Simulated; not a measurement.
# interstitial O in Si: molecular dynamics

Purpose: to see whether the interstitial stays in its void or moves on. The start is relaxed first. Runs: 160 steps of 1 fs at constant energy, with velocities drawn for 2400 K; 50 steps of 15 fs under a Langevin thermostat at 1680 K. The host cell (diamond) has 16 atoms; the extra atom is the last.

Program: an electronic-structure code. Level of theory: DFT PBE+D3(BJ), plane waves, PAW, scalar-relativistic, collinear spin. These are calculated values, not measurements.

## 1. The structure to begin with

The cell holds 17 atoms (OSi16): a = 7.679 Å, b = 7.679 Å, c = 7.679 Å, α = 60.00°, β = 60.00°, γ = 60.00°.

Structure file:

```
Si O
1.0
     0.00000    5.43000    5.43000
     5.43000    0.00000    5.43000
     5.43000    5.43000    0.00000
Si O
16 1
Direct
  0.00000 0.00000 0.00000
  0.12500 0.12500 0.12500
  0.00000 0.00000 0.50000
  0.12500 0.12500 0.62500
  0.00000 0.50000 0.00000
  0.12500 0.62500 0.12500
  0.00000 0.50000 0.50000
  0.12500 0.62500 0.62500
  0.50000 0.00000 0.00000
  0.62500 0.12500 0.12500
  0.50000 0.00000 0.50000
  0.62500 0.12500 0.62500
  0.50000 0.50000 0.00000
  0.62500 0.62500 0.12500
  0.50000 0.50000 0.50000
  0.62500 0.62500 0.62500
  0.55979 0.82256 0.80442
```

## 2. Preparing the start

File input.yaml:

```yaml
accuracy: low
crystal:
  lattice:
    - [0.0, 5.43, 5.43]
    - [5.43, 0.0, 5.43]
    - [5.43, 5.43, 0.0]
  atoms:
    - { symbol: Si, position: [0.0, 0.0, 0.0] }
    - { symbol: Si, position: [0.125, 0.125, 0.125] }
    - { symbol: Si, position: [0.0, 0.0, 0.5] }
    - { symbol: Si, position: [0.125, 0.125, 0.625] }
    - { symbol: Si, position: [0.0, 0.5, 0.0] }
    - { symbol: Si, position: [0.125, 0.625, 0.125] }
    - { symbol: Si, position: [0.0, 0.5, 0.5] }
    - { symbol: Si, position: [0.125, 0.625, 0.625] }
    - { symbol: Si, position: [0.5, 0.0, 0.0] }
    - { symbol: Si, position: [0.625, 0.125, 0.125] }
    - { symbol: Si, position: [0.5, 0.0, 0.5] }
    - { symbol: Si, position: [0.625, 0.125, 0.625] }
    - { symbol: Si, position: [0.5, 0.5, 0.0] }
    - { symbol: Si, position: [0.625, 0.625, 0.125] }
    - { symbol: Si, position: [0.5, 0.5, 0.5] }
    - { symbol: Si, position: [0.625, 0.625, 0.625] }
    - { symbol: O, position: [0.5597906, 0.8225619, 0.8044162], spin: 1.0 }
magnetization:
  spin_polarized: true
basis:
  ecutwfc: 420.0
kpoints:
  mp_grid: { grid: [2, 2, 2] }
hamiltonian:
  xc: pbe
  dispersion: d3bj
  pseudopotentials: { kind: paw, paw: { folder: soft_1 } }
scf:
  occupations: { method: fermi_dirac, width: 0.05 }
  lower_state_search: "off"
relax:
  f_tol: 0.08
  max_steps: 25
  adjacent_minimum: "off"
```

Command:

```bash
$ dft run input.yaml --threads 1 --pin off --max-ram 3072MiB --backend cpu --events-out ev --progress --plain --runs-dir out
```

The program printed (excerpt; [...] marks lines left out):

```text
Warning: RAYON_NUM_THREADS=1 ignored (pool sized by the plan → 1); use --threads N
[...]
Pseudopotentials: kind: paw
Pseudopotential: Si, paw, valence charge 4, recommended cutoff 420 eV (normal), <dir>
Pseudopotential: O, paw, valence charge 6, recommended cutoff 420 eV (normal), <dir>
Functional definition: PBE
[...]
Crystal: 17 atoms, lattice volume = 320.206 Å³
Basis set: ecut = 420 eV, 6231 PW (Γ), exchange–correlation on 108×108×108 points (8 copies of the dense FFT grid, shifted against one another)
Bands: 53, of which v1, the nominal top of the filled ones, is band 35 counted from 1 (34 counted from 0)
Symmetry: 1 space group operations
Space group: P1 (ITA 1), of the structure as read, at distance tolerance 6.8e-5 Å
Magnetic group: BNS 1.1 (UNI 1), of the structure as read, at distance tolerance 6.8e-5 Å
k-points: 8
[...]
WARN: the starting moments were not kept: the SCF closed with an absolute magnetisation of 1.7e-4 μB, where they sum to 1 μB in size (1 site). That is at most 0.1 of that sum. Measured as dr2_m measures the in/out step, that magnetisation stands 9.5e-10 eV from none, at or under the [...]
relax step   1: F+E_penalty+E_count = -10741.67877865 eV  Δ(F+E_penalty+E_count) = +0.000e0 eV  max|allowed force component| = 3.737e-1 eV/Å  Δτ_max = 0.0000 Å  (14 SCF iters, dr2 threshold 1.00e-4 eV, accepted)
[...]
Starting moments: Σ|m| = 1 μB on 1 of 17 sites; this step starts from the density that it was given
[...]
spin=Collinear: Resta preconditioning applied to the charge; magnetization (m = ρ↑ − ρ↓) channel mixes plain (no charge-response kernel on spin).
SCF iter   2: F=—  HF=-10741.709014 eV  |F-HF|=—  |Δ(HF+E_count)|=   1.42e-3  Δρ=8.39e-4 (↑8.39e-4 ↓5.99e-4)  dr2=4.81e-3  dr2_m=6.92e-4  M=-0.000 μB ∫|m|=0.005 μB  β_m=0.57  ethr=1.75e-5  ⟨swp⟩=1.0  Hψ=712  notcnv=0  defer=136
[...]
```

## 3. The log goes on: start relaxed

Output, continued:

```text
relax step   2: F+E_penalty+E_count = -10741.70853185 eV  Δ(F+E_penalty+E_count) = -2.975e-2 eV  max|allowed force component| = 5.013e-1 eV/Å  Δτ_max = 0.0209 Å  (6 SCF iters, dr2 threshold 8.73e-6 eV, accepted)
preconditioner: auto → Kerker (q_TF=auto, 2.118 Å⁻¹)  [metal: Δε(μ)=0.056 eV  Ē_g=8.075 eV  σ=0.050 eV  W_gap=0.27  n_scr=58 (ndim 8)  ℏωp=17.1 eV  f_vac=0.000  D(μ)=2.93/eV (n_scr^D=14)]
spin=Collinear: Kerker preconditioning applied to the charge; magnetization (m = ρ↑ − ρ↓) channel mixes plain (no charge-response kernel on spin).
the starting moments were not kept: the SCF closed with an absolute magnetisation of 1.0e-4 μB, where they sum to 1 μB in size (1 site). That is at most 0.1 of that sum. Measured as dr2_m measures the in/out step, that magnetisation stands 2.0e-9 eV from none, at or under the dr2_threshold of 1.6e-5 eV: it is no larger than a step whose dr2_m would equal this threshold.
relax step   3: F+E_penalty+E_count = -10741.86526612 eV  Δ(F+E_penalty+E_count) = -1.567e-1 eV  max|allowed force component| = 1.209e0 eV/Å  Δτ_max = 0.1950 Å  (7 SCF iters, dr2 threshold 1.57e-5 eV, accepted)
preconditioner: auto → Kerker (q_TF=auto, 2.118 Å⁻¹)  [metal: Δε(μ)=0.104 eV  Ē_g=8.115 eV  σ=0.050 eV  W_gap=0.48  n_scr=58 (ndim 8)  ℏωp=17.1 eV  f_vac=0.000  D(μ)=2.19/eV (n_scr^D=8)]
spin=Collinear: Kerker preconditioning applied to the charge; magnetization (m = ρ↑ − ρ↓) channel mixes plain (no charge-response kernel on spin).
the starting moments were not kept: the SCF closed with an absolute magnetisation of 9.9e-5 μB, where they sum to 1 μB in size (1 site). That is at most 0.1 of that sum. Measured as dr2_m measures the in/out step, that magnetisation stands 1.6e-9 eV from none, at or under the dr2_threshold of 1.0e-4 eV: it is no larger than a step whose dr2_m would equal this threshold.
relax step   4: F+E_penalty+E_count = -10742.20810333 eV  Δ(F+E_penalty+E_count) = -3.428e-1 eV  max|allowed force component| = 1.420e0 eV/Å  Δτ_max = 0.1947 Å  (7 SCF iters, dr2 threshold 1.00e-4 eV, accepted)
preconditioner: auto → Resta (q_TF=auto, 2.118 Å⁻¹)  ε∞=5.4  [insulator: Δε(μ)=0.242 eV  Ē_g=8.180 eV  σ=0.050 eV  W_gap=0.84  n_scr=58 (ndim 8)  ℏωp=17.1 eV  f_vac=0.000  D(μ)=0.76/eV (n_scr^D=0)  ε∞_Penn≈5.4]
spin=Collinear: Resta preconditioning applied to the charge; magnetization (m = ρ↑ − ρ↓) channel mixes plain (no charge-response kernel on spin).
the starting moments were not kept: the SCF closed with an absolute magnetisation of 2.6e-5 μB, where they sum to 1 μB in size (1 site). That is at most 0.1 of that sum. Measured as dr2_m measures the in/out step, that magnetisation stands 3.7e-11 eV from none, at or under the dr2_threshold of 1.0e-4 eV: it is no larger than a step whose dr2_m would equal this threshold.
relax step   5: F+E_penalty+E_count = -10742.78278692 eV  Δ(F+E_penalty+E_count) = -5.747e-1 eV  max|allowed force component| = 1.836e0 eV/Å  Δτ_max = 0.1949 Å  (7 SCF iters, dr2 threshold 1.00e-4 eV, accepted)
preconditioner: auto → Resta (q_TF=auto, 2.118 Å⁻¹)  ε∞=5.3  [insulator: Δε(μ)=0.496 eV  Ē_g=8.217 eV  σ=0.050 eV  W_gap=0.99  n_scr=58 (ndim 8)  ℏωp=17.1 eV  f_vac=0.000  D(μ)=0.09/eV (n_scr^D=0)  ε∞_Penn≈5.3]
spin=Collinear: Resta preconditioning applied to the charge; magnetization (m = ρ↑ − ρ↓) channel mixes plain (no charge-response kernel on spin).
the starting moments were not kept: the SCF closed with an absolute magnetisation of 2.2e-5 μB, where they sum to 1 μB in size (1 site). That is at most 0.1 of that sum. Measured as dr2_m measures the in/out step, that magnetisation stands 8.7e-11 eV from none, at or under the dr2_threshold of 1.0e-4 eV: it is no larger than a step whose dr2_m would equal this threshold.
relax step   6: F+E_penalty+E_count = -10743.80232347 eV  Δ(F+E_penalty+E_count) = -1.020e0 eV  max|allowed force component| = 1.043e0 eV/Å  Δτ_max = 0.1955 Å  (7 SCF iters, dr2 threshold 1.00e-4 eV, accepted)
preconditioner: auto → Resta (q_TF=auto, 2.118 Å⁻¹)  ε∞=5.4  [insulator: Δε(μ)=0.485 eV  Ē_g=8.172 eV  σ=0.050 eV  W_gap=0.98  n_scr=58 (ndim 8)  ℏωp=17.1 eV  f_vac=0.000  D(μ)=0.10/eV (n_scr^D=0)  ε∞_Penn≈5.4]
spin=Collinear: Resta preconditioning applied to the charge; magnetization (m = ρ↑ − ρ↓) channel mixes plain (no charge-response kernel on spin).
the starting moments were not kept: the SCF closed with an absolute magnetisation of 1.9e-4 μB, where they sum to 1 μB in size (1 site). That is at most 0.1 of that sum. Measured as dr2_m measures the in/out step, that magnetisation stands 3.1e-9 eV from none, at or under the dr2_threshold of 1.0e-4 eV: it is no larger than a step whose dr2_m would equal this threshold.
relax step   7: F+E_penalty+E_count = -10744.06851011 eV  Δ(F+E_penalty+E_count) = -2.662e-1 eV  max|allowed force component| = 2.690e-1 eV/Å  Δτ_max = 0.2000 Å  (5 SCF iters, dr2 threshold 1.00e-4 eV, accepted)
preconditioner: auto → Resta (q_TF=auto, 2.118 Å⁻¹)  ε∞=5.4  [insulator: Δε(μ)=0.492 eV  Ē_g=8.166 eV  σ=0.050 eV  W_gap=0.99  n_scr=58 (ndim 8)  ℏωp=17.1 eV  f_vac=0.000  D(μ)=0.09/eV (n_scr^D=0)  ε∞_Penn≈5.4]
spin=Collinear: Resta preconditioning applied to the charge; magnetization (m = ρ↑ − ρ↓) channel mixes plain (no charge-response kernel on spin).
the starting moments were not kept: the SCF closed with an absolute magnetisation of 3.4e-6 μB, where they sum to 1 μB in size (1 site). That is at most 0.1 of that sum. Measured as dr2_m measures the in/out step, that magnetisation stands 2.7e-12 eV from none, at or under the dr2_threshold of 1.0e-7 eV: it is no larger than a step whose dr2_m would equal this threshold.
relax step   8: F+E_penalty+E_count = -10744.08514202 eV  Δ(F+E_penalty+E_count) = -1.663e-2 eV  max|allowed force component| = 9.016e-2 eV/Å  Δτ_max = 0.2000 Å  (9 SCF iters, accepted)
preconditioner: auto → Resta (q_TF=auto, 2.118 Å⁻¹)  ε∞=5.4  [insulator: Δε(μ)=0.492 eV  Ē_g=8.175 eV  σ=0.050 eV  W_gap=0.99  n_scr=58 (ndim 8)  ℏωp=17.1 eV  f_vac=0.000  D(μ)=0.09/eV (n_scr^D=0)  ε∞_Penn≈5.4]
spin=Collinear: Resta preconditioning applied to the charge; magnetization (m = ρ↑ − ρ↓) channel mixes plain (no charge-response kernel on spin).
the starting moments were not kept: the SCF closed with an absolute magnetisation of 7.3e-6 μB, where they sum to 1 μB in size (1 site). That is at most 0.1 of that sum. Measured as dr2_m measures the in/out step, that magnetisation stands 1.3e-12 eV from none, at or under the dr2_threshold of 1.0e-7 eV: it is no larger than a step whose dr2_m would equal this threshold.
relax step   9: F+E_penalty+E_count = -10744.08904321 eV  Δ(F+E_penalty+E_count) = -3.901e-3 eV  max|allowed force component| = 2.039e-2 eV/Å  Δτ_max = 0.0842 Å  (8 SCF iters, accepted)
Magnetization: 0.0000 μB (35.0000 up, 35.0000 down)
Absolute magnetization: 0.0000 μB (∫|ρ↑−ρ↓|, with the PAW one-centre terms)
Spin contamination: 0.0000 ħ² per cell (⟨S²⟩ above its minimum at these occupations)
Per-site moments (μB) at R_I (Å): [(-9.502005892074261e-9, 0.9690753604874349), (1.7034066999937568e-8, 0.9669306174665214), (1.1637020634806509e-7, 0.9546648809637589), (-9.021608265788322e-8, 0.9545203633005606), (-4.524985406106381e-9, 0.9686786021213277), (-3.0275026861768183e-9, 0.9686786021213277), (-5.036772301448321e-9, 0.9668229731019856), (-4.037528357924297e-8, 0.9687990459921629), (-1.8474969686377725e-7, 0.9603048318236004), (8.427434765670126e-8, 0.9559794661541914), (-2.558802771969311e-8, 0.6866232569386669), (-1.1522627588576322e-8, 0.6859419738959983), (-5.213295163963061e-8, 0.9698363482689972), (8.32513527510441e-9, 0.9694315469272112), (4.5483303306395486e-8, 0.9553965058663005), (9.554132387815845e-8, 0.9599950417761751), (-9.707790685728434e-8, 0.6859419738959983)]
Free energy (F): -10744.089043 eV
Harris-Foulkes:  -10744.089043 eV  (|F-HF|=1.87e-9)
[...]
Internal energy: -10744.087651 eV  (E = F + TS)
E sigma→0 (E₀):  -10744.088347 eV
Entropy (-TS):   -0.001392 eV (-0.082 meV/atom)
Fermi energy:    6.606908 eV
--- Per-component energies (eV) ---
  E_band       = 65.892360
  E_kinetic    = 831.184052
  E_local      = -990.908724  (includes V_loc(G=0)·N_el)
  E_nonlocal   = 417.844604
  E_hartree    = 368.275612
  E_xc         = -976.936073
  E_vxc        = -858.141274  (∫ρ·V_xc dr)
  E_paw        = -8349.565520  (= ΣΔE_a)
  E_vpaw       = -70.639327  (= ΣTr[D̂ρ^β])
  E_aug_tail   = 0.001388  (compensation charges beyond the density's cutoff)
  E_ewald      = -2038.764284
  E_disp       = -5.218705  (pairwise vdW)
  E_smearing   = -0.001392  (= −TS)
  E_closure    = 0.000000  (closes the sum)
  Σ components = -10744.089043   (vs F -10744.089043, Δ=0.00e0)
--- Forces (eV/Å), atoms counted from 1 ---
  atom   1  Si    -0.00273811    -0.00585751    -0.00319924
  atom   2  Si     0.00567180     0.00152043    -0.01000176
  atom   3  Si     0.00553438     0.00755253     0.01082892
  atom   4  Si     0.00602930     0.00055226     0.00672211
  atom   5  Si    -0.00096618     0.00567868     0.00479898
  atom   6  Si     0.00256256     0.00265931     0.00597679
  atom   7  Si     0.00049861     0.00233379    -0.00727512
  atom   8  Si     0.00106162    -0.01432945    -0.00795217
  atom   9  Si     0.00854296    -0.00406897     0.00198968
  atom  10  Si     0.00085513     0.01025671     0.00480272
  atom  11  Si    -0.02038636     0.01021435     0.00923900
  atom  12  Si    -0.00329985    -0.00890921     0.00412657
  atom  13  Si     0.00085200    -0.00290902    -0.00244623
  atom  14  Si    -0.00170306    -0.00044669    -0.00731780
  atom  15  Si     0.01335002     0.00782953    -0.00476740
  atom  16  Si    -0.00580935     0.00030061     0.00160352
  atom  17  O     -0.01007003    -0.01238129    -0.00711551
  max |Σ_I F_I| component: 1.45e-5 eV/Å
--- Relaxed structure (9 steps of the walk, 9 accepted, 0 SCFs on fresh bases) ---
  F+E_penalty+E_count = -10744.08904321 eV   max|allowed force component| = 2.039e-2 eV/Å
  atoms:
    - { symbol: Si, position: [0.016934709935876452, -0.0030596961053349896, 0.0013605818830153323] }
    - { symbol: Si, position: [0.13792970380411976, 0.12617852591186576, 0.1266503669730867] }
    - { symbol: Si, position: [0.001567503844238904, -0.0021260728459470916, 0.5001008391671554] }
    - { symbol: Si, position: [0.12012372960235623, 0.12355195399303381, 0.6254155470799105] }
    - { symbol: Si, position: [-0.001801142440133463, 0.5002972587202716, 0.0017355784285085218] }
    - { symbol: Si, position: [0.1283415487129659, 0.6226900565490383, 0.12368753859065645] }
    - { symbol: Si, position: [-0.01130620871825544, 0.49720701553857277, 0.497748085228162] }
    - { symbol: Si, position: [0.10970418030972157, 0.6219026094237898, 0.6276096991705149] }
    - { symbol: Si, position: [0.5109655983756778, 0.0039897137812701655, 0.04027524056673698] }
    - { symbol: Si, position: [0.6433194779406117, 0.13002698497985188, 0.15348884816769337] }
    - { symbol: Si, position: [0.4856638181477848, -0.04249994047175673, 0.5096657684031451] }
    - { symbol: Si, position: [0.6367655870223947, 0.11610631550153311, 0.66921307270822] }
    - { symbol: Si, position: [0.5032954404974049, 0.5014183448122335, -0.004380544278265952] }
    - { symbol: Si, position: [0.6234045713285061, 0.629231061849284, 0.12349476546303284] }
    - { symbol: Si, position: [0.48342694129055386, 0.47273250432960046, 0.494841846751671] }
    - { symbol: Si, position: [0.6154894840052014, 0.5865792644648786, 0.6204229678609946] }
    - { symbol: O, position: [0.555965656340976, 0.9383359995678155, 0.6930859978357632] }
```

Run time: 2.4 min. Hardware: 1 thread of Arm Neoverse V1, shared host; peak memory 0.66 GiB.

Step by step:

```
step  energy from step 1 (eV/cell)  largest force component (eV/Å)
   1                        0.0000                          0.3737
   2                       -0.0298                          0.5013
   3                       -0.1865                          1.2088
   4                       -0.5293                          1.4195
   5                       -1.1040                          1.8363
   6                       -2.1235                          1.0434
   7                       -2.3897                          0.2690
   8                       -2.4064                          0.0902
   9                       -2.4103                          0.0204
```

Step 1 is the start.

Largest move: O17, 0.87 Å.

## 4. Run 1

160 steps of 1 fs at constant energy, with velocities drawn for 2400 K, from the relaxed start.

File input.yaml:

```yaml
accuracy: low
crystal:
  lattice:
    - [0.0, 5.43, 5.43]
    - [5.43, 0.0, 5.43]
    - [5.43, 5.43, 0.0]
  atoms:
    - { symbol: Si, position: [0.01693471, -0.0030597, 0.00136058] }
    - { symbol: Si, position: [0.1379297, 0.12617853, 0.12665037] }
    - { symbol: Si, position: [0.0015675, -0.00212607, 0.50010084] }
    - { symbol: Si, position: [0.12012373, 0.12355195, 0.62541555] }
    - { symbol: Si, position: [-0.00180114, 0.50029726, 0.00173558] }
    - { symbol: Si, position: [0.12834155, 0.62269006, 0.12368754] }
    - { symbol: Si, position: [-0.01130621, 0.49720702, 0.49774809] }
    - { symbol: Si, position: [0.10970418, 0.62190261, 0.6276097] }
    - { symbol: Si, position: [0.5109656, 0.00398971, 0.04027524] }
    - { symbol: Si, position: [0.64331948, 0.13002698, 0.15348885] }
    - { symbol: Si, position: [0.48566382, -0.04249994, 0.50966577] }
    - { symbol: Si, position: [0.63676559, 0.11610632, 0.66921307] }
    - { symbol: Si, position: [0.50329544, 0.50141834, -0.00438054] }
    - { symbol: Si, position: [0.62340457, 0.62923106, 0.12349477] }
    - { symbol: Si, position: [0.48342694, 0.4727325, 0.49484185] }
    - { symbol: Si, position: [0.61548948, 0.58657926, 0.62042297] }
    - { symbol: O, position: [0.55596566, 0.938336, 0.693086] }
magnetization:
  spin_polarized: true
basis:
  ecutwfc: 420.0
kpoints:
  mp_grid: { grid: [2, 2, 2] }
hamiltonian:
  xc: pbe
  dispersion: d3bj
  pseudopotentials: { kind: paw, paw: { folder: soft_1 } }
scf:
  occupations: { method: fermi_dirac, width: 0.05 }
  lower_state_search: "off"
md:
  timestep: 1
  n_steps: 160
  ensemble: nve
  temperature: 2400.0
  initial_velocities: maxwell_boltzmann
  seed: 315012
```

Command:

```bash
$ dft run input.yaml --threads 1 --pin off --max-ram 3072MiB --backend cpu --events-out ev --progress --plain --runs-dir out
```

The program printed (excerpt; [...] marks lines left out):

```text
Warning: md: disabling space-group detection — thermal motion breaks the input geometry's symmetry, so no spatial operation reduces the k-mesh or symmetrises the density; time reversal is kept, so that k and −k are solved as one point where they differ and the mesh holds both, and exact [...]
Warning: RAYON_NUM_THREADS=1 ignored (pool sized by the plan → 1); use --threads N
[...]
Pseudopotentials: kind: paw
Pseudopotential: Si, paw, valence charge 4, recommended cutoff 420 eV (normal), <dir>
Pseudopotential: O, paw, valence charge 6, recommended cutoff 420 eV (normal), <dir>
Functional definition: PBE
[...]
spin=Collinear: Resta preconditioning applied to the charge; magnetization (m = ρ↑ − ρ↓) channel mixes plain (no charge-response kernel on spin).
[...]
md step     0: t =     0.00 fs  T =  2400.0 K  F+E_penalty+E_count = -10744.08904317 eV  E_kin = 4.963584 eV  conserved = -10739.12545921 eV  (12 SCF iters)
[...]
spin=Collinear: Resta preconditioning applied to the charge; magnetization (m = ρ↑ − ρ↓) channel mixes plain (no charge-response kernel on spin).
[...]
SCF iter   3: F=—  HF=-10744.059048 eV  |F-HF|=—  |Δ(HF+E_count)|=   6.61e-4  Δρ=1.22e-4 (↑1.22e-4 ↓1.22e-4)  dr2=1.85e-4  dr2_m=0.00e0  M=0.000 μB ∫|m|=0.000 μB  β_m=0.59  ethr=5.38e-6  ⟨swp⟩=2.6  Hψ=620  notcnv=0  defer=2
```

## 5. More of the same log: dynamics from the start

The log, continued (excerpt; [...] marks lines left out):

```text
SCF iter   4: F=—  HF=-10744.059034 eV  |F-HF|=—  |Δ(HF+E_count)|=   1.45e-5  Δρ=4.88e-5 (↑4.88e-5 ↓4.88e-5)  dr2=3.05e-5  dr2_m=0.00e0  M=0.000 μB ∫|m|=0.000 μB  β_m=0.68  ethr=2.64e-7  ⟨swp⟩=2.0  Hψ=668  notcnv=0  defer=2
[...]
md step     1: t =     1.00 fs  T =  2385.6 K  F+E_penalty+E_count = -10744.05899823 eV  E_kin = 4.933763 eV  conserved = -10739.12523484 eV  (7 SCF iters)
[...]
md step     7: t =     7.00 fs  T =  1819.8 K  F+E_penalty+E_count = -10742.88554771 eV  E_kin = 3.763646 eV  conserved = -10739.12190180 eV  (7 SCF iters)
[...]
WARN: dispersion: an atom stands within reach of a switch of its C6 between two reference coordination numbers of its element: through that C6 alone, e_disp changes by 0.025 eV or more while the distances to its neighbours run over a stretch of 0.05 Å that contains this geometry (sites [...]
  atom   1  Si    -0.14706278     0.91268689     2.77804326
  atom   2  Si    -0.21574972     1.43222406    -1.12047530
  atom   3  Si    -1.24584321    -0.51072650     0.91765778
  atom   4  Si    -0.55492096     0.25650346    -1.27657023
  atom   5  Si    -0.04993569    -1.14245436    -0.50114048
  atom   6  Si    -0.77131812     1.37036527    -1.37704508
  atom   7  Si     0.44527553    -1.04203421     2.05761806
  atom   8  Si     0.16487680     0.86782298     0.29229654
[...]
--- MD trajectory: 160 steps, t = 0.0 → 160.0 fs ---
  final state: T = 1211.2 K   F+E_penalty+E_count = -10741.62673362 eV   E_kin = 2.504854 eV
  conserved energy: peak-to-peak 6.278e-3 eV (3.693e-4 eV/atom) over 160.0 fs
```

Run time: 19 min. Hardware: 1 thread of Arm Neoverse V1, shared host; peak memory 0.62 GiB.

(Continued in part 2 of 3.)
